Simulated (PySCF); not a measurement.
# One shape, several levels: CH4ClGaS (SMILES C[S][GaH][Cl])

Wanted: a comparison of 5 runs (HF/6-31G, HF/def2-SVP, B3LYP/6-31G*, PBE0/def2-SVP, PBE0/aug-cc-pVDZ) of CH4ClGaS. Input form: a Python script.

Program for the calculation: PySCF 2.14.0.

### Step 1. The molecule

CH4ClGaS: 8 atoms, total charge 0, spin state singlet. As SMILES, `C[S][GaH][Cl]`. Geometry: relaxed at PBE0-D4/def2-TZVP. This is one conformer, not always the lowest.

Bond lengths: C1–S2 1.818 Å, S2–Ga3 2.175 Å, Ga3–Cl4 2.152 Å, C1–H5 1.088 Å, C1–H6 1.089 Å, C1–H7 1.089 Å, Ga3–H8 1.550 Å. Angles: C1–S2–Ga3 103.9°, S2–Ga3–Cl4 116.4°, S2–C1–H5 111.5°, S2–C1–H6 107.3°, S2–C1–H7 109.5°, S2–Ga3–H8 124.6°, Cl4–Ga3–H8 119.0°, H5–C1–H6 109.5°, H5–C1–H7 109.5°, H6–C1–H7 109.4°.

### Step 2. Energy and gradient at HF/6-31G (run 1)

job.py reads:

```python
# C[S][GaH][Cl]
import pyscf.grad
from pyscf import gto

system = gto.M(
    atom='''
C       -0.217900       1.338200      -0.337600
S        0.751800       0.542700       0.978500
Ga       0.452600      -1.584100       0.637200
Cl      -0.859400      -2.119100      -0.981900
H       -0.981000       0.669300      -0.730600
H       -0.693100       2.217400       0.095500
H        0.446700       1.645400      -1.143500
H        1.100200      -2.709900       1.482400
''',
    basis='6-31g',
    verbose=4,
    max_memory=1860,
)

myscf = system.RHF()
myscf.conv_tol = 1e-10
myscf.kernel()
if not myscf.converged:
    myscf = myscf.newton().run(myscf.mo_coeff, myscf.mo_occ)

e_tot = myscf.e_tot
print('E(%s) = %.9f' % ('HF', e_tot))
grad = myscf.Gradients().kernel()
myscf.analyze()
```

On the command line:

```sh
$ OMP_NUM_THREADS=1 python job.py
```

The program printed:

```text
PySCF version 2.14.0

[... 81 lines left out ...]
DFT Exchange-Correlation Energy =     -132.879349374868980
[... 11 lines left out ...]
MO #10  energy= -8.96352241923261  occ= 2
[... 9 lines left out ...]
MO #20  energy= -4.55240855862016  occ= 2
[... 9 lines left out ...]
MO #30  energy= -0.605492913699423 occ= 2
[... 9 lines left out ...]
MO #40  energy= 0.106630771923581  occ= 0
[... 9 lines left out ...]
MO #50  energy= 0.55240451476702   occ= 0
[... 9 lines left out ...]
MO #60  energy= 0.883716066044129  occ= 0
[... 9 lines left out ...]
MO #70  energy= 2.87414190811157   occ= 0
[... 81 lines left out ...]
Dipole moment(X, Y, Z, Debye):  0.48567,  0.49954,  0.47225
```

It took 23 s on 1 thread of Intel Xeon at 2.70GHz, shared host; peak memory 0.15 GiB.

### Step 3. Energy and forces at HF/def2-SVP (run 2)

geometry.xyz reads:

```xyz
8

C     -0.217900     1.338200    -0.337600
S      0.751800     0.542700     0.978500
Ga     0.452600    -1.584100     0.637200
Cl    -0.859400    -2.119100    -0.981900
H     -0.981000     0.669300    -0.730600
H     -0.693100     2.217400     0.095500
H      0.446700     1.645400    -1.143500
H      1.100200    -2.709900     1.482400
```

job.py reads:

```python
from pyscf import gto

mol = gto.M(
    atom='geometry.xyz',
    max_memory=1860,
    spin=0,
    verbose=4,
    basis='def2-svp',
    charge=0,
)

mf = mol.RHF()
mf.conv_tol = 1e-10
mf.kernel()
if not mf.converged:
    mf = mf.newton().run(mf.mo_coeff, mf.mo_occ)

etot = mf.e_tot
print('E = %.10f Eh' % etot)
grad = mf.nuc_grad_method().kernel()
mf.analyze()
```

On the command line:

```sh
$ OMP_NUM_THREADS=1 python job.py
```

The program printed:

```text
PySCF version 2.14.0

[... 81 lines left out ...]
Two-electron Energy =                 1522.966982868922514
[... 14 lines left out ...]
MO #11  energy= -8.01300810390289  occ= 2
[... 12 lines left out ...]
MO #24  energy= -1.2417964511336   occ= 2
[... 12 lines left out ...]
MO #37  energy= -0.368543513381882 occ= 2
[... 12 lines left out ...]
MO #50  energy= 0.470004023796169  occ= 0
[... 12 lines left out ...]
MO #63  energy= 0.934426156292982  occ= 0
[... 12 lines left out ...]
MO #76  energy= 1.25283094511928   occ= 0
[... 12 lines left out ...]
MO #89  energy= 2.11986775868107   occ= 0
[... 12 lines left out ...]
MO #102 energy= 3.25454239908418   occ= 0
[... 113 lines left out ...]
Dipole moment(X, Y, Z, Debye):  0.19937,  0.56744,  0.12822
```

It took 21 s on 1 thread of Intel Xeon at 2.70GHz, shared host; peak memory 0.22 GiB.

Runs 3 to 4 aren't shown in full; the table further down has their settings and results.

### Step 4. Energy and forces at PBE0/aug-cc-pVDZ (run 5)

input.py reads:

```python
import pyscf.grad
from pyscf import gto, dft

mol = gto.M(
    atom=[
    ('C', (-0.217900, 1.338200, -0.337600)),
    ('S', (0.751800, 0.542700, 0.978500)),
    ('Ga', (0.452600, -1.584100, 0.637200)),
    ('Cl', (-0.859400, -2.119100, -0.981900)),
    ('H', (-0.981000, 0.669300, -0.730600)),
    ('H', (-0.693100, 2.217400, 0.095500)),
    ('H', (0.446700, 1.645400, -1.143500)),
    ('H', (1.100200, -2.709900, 1.482400)),
],
    verbose=3,
    max_memory=1860,
    basis='aug-cc-pvdz',
)

ks = dft.RKS(mol, xc='pbe0')
ks.conv_tol = 1e-10
ks.grids.level = 5
ks.kernel()
if not ks.converged:
    ks = ks.newton().run(ks.mo_coeff, ks.mo_occ)

e_final = ks.e_tot
print('Final energy', e_final)
grad = ks.Gradients().kernel()
ks.analyze()
```

On the command line:

```sh
$ OMP_NUM_THREADS=1 python input.py
```

The program printed:

```text
converged SCF energy = -2823.23446570848
[... 14 lines left out ...]
MO #5   energy= -40.8483752375413  occ= 2
[... 17 lines left out ...]
MO #23  energy= -0.910608920372443 occ= 2
[... 17 lines left out ...]
MO #41  energy= 0.00603892001334172 occ= 0
[... 17 lines left out ...]
MO #59  energy= 0.135768206312809  occ= 0
[... 17 lines left out ...]
MO #77  energy= 0.326585062093272  occ= 0
[... 17 lines left out ...]
MO #95  energy= 0.561394207954553  occ= 0
[... 17 lines left out ...]
MO #113 energy= 0.943681254542436  occ= 0
[... 17 lines left out ...]
MO #131 energy= 1.44355479779395   occ= 0
[... 17 lines left out ...]
MO #149 energy= 2.65377519380689   occ= 0
[... 9 lines left out ...]
Dipole moment(X, Y, Z, Debye):  0.23868,  0.83821,  0.16420
```

It took 2.3 min on 1 thread of Intel Xeon at 2.70GHz, shared host; peak memory 1.7 GiB.

### Step 5. Overview of the runs

| run | level | Cartesian functions | integration grid | energy (Eh) | dipole moment (D) | HOMO energy (eV) | LUMO energy (eV) | wall time |
| --- | --- | --- | --- | --- | --- | --- | --- | --- |
| 1 | HF/6-31G | no | – | -2820.128241 | 0.84 | -10.30 | 1.08 | 23 s |
| 2 | HF/def2-SVP | no | – | -2820.020123 | 0.61 | -10.03 | 1.68 | 21 s |
| 3 | B3LYP/6-31G* (Cartesian functions) | yes | 5 | -2823.614990 | 0.98 | -7.11 | -1.49 | 68 s |
| 4 | PBE0/def2-SVP | no | 5 | -2822.707111 | 0.77 | -7.33 | -1.16 | 54 s |
| 5 | PBE0/aug-cc-pVDZ | no | 5 | -2823.234466 | 0.89 | -7.43 | -1.36 | 2.3 min |

### Step 6. Summary of results

| quantity | value |
| --- | --- |
| run 5: total energy | -2823.23447 Eh |
| run 5: dipole moment | 0.89 D |
| run 5: HOMO energy | -7.43 eV |
| run 5: LUMO energy | -1.36 eV |
| run 5: HOMO–LUMO gap | 6.07 eV |
| run 5: largest force on an atom | 0.293 eV/Å |

The dipole moment (its size) runs from 0.61 D (HF/def2-SVP) to 0.98 D (B3LYP/6-31G*). The two ends differ in method and basis. The HOMO–LUMO gap runs from 5.62 eV (B3LYP/6-31G*) to 11.71 eV (HF/def2-SVP). Totals of different functionals can't be ranked against each other. All runs together took 5.1 min, the longest 2.3 min.
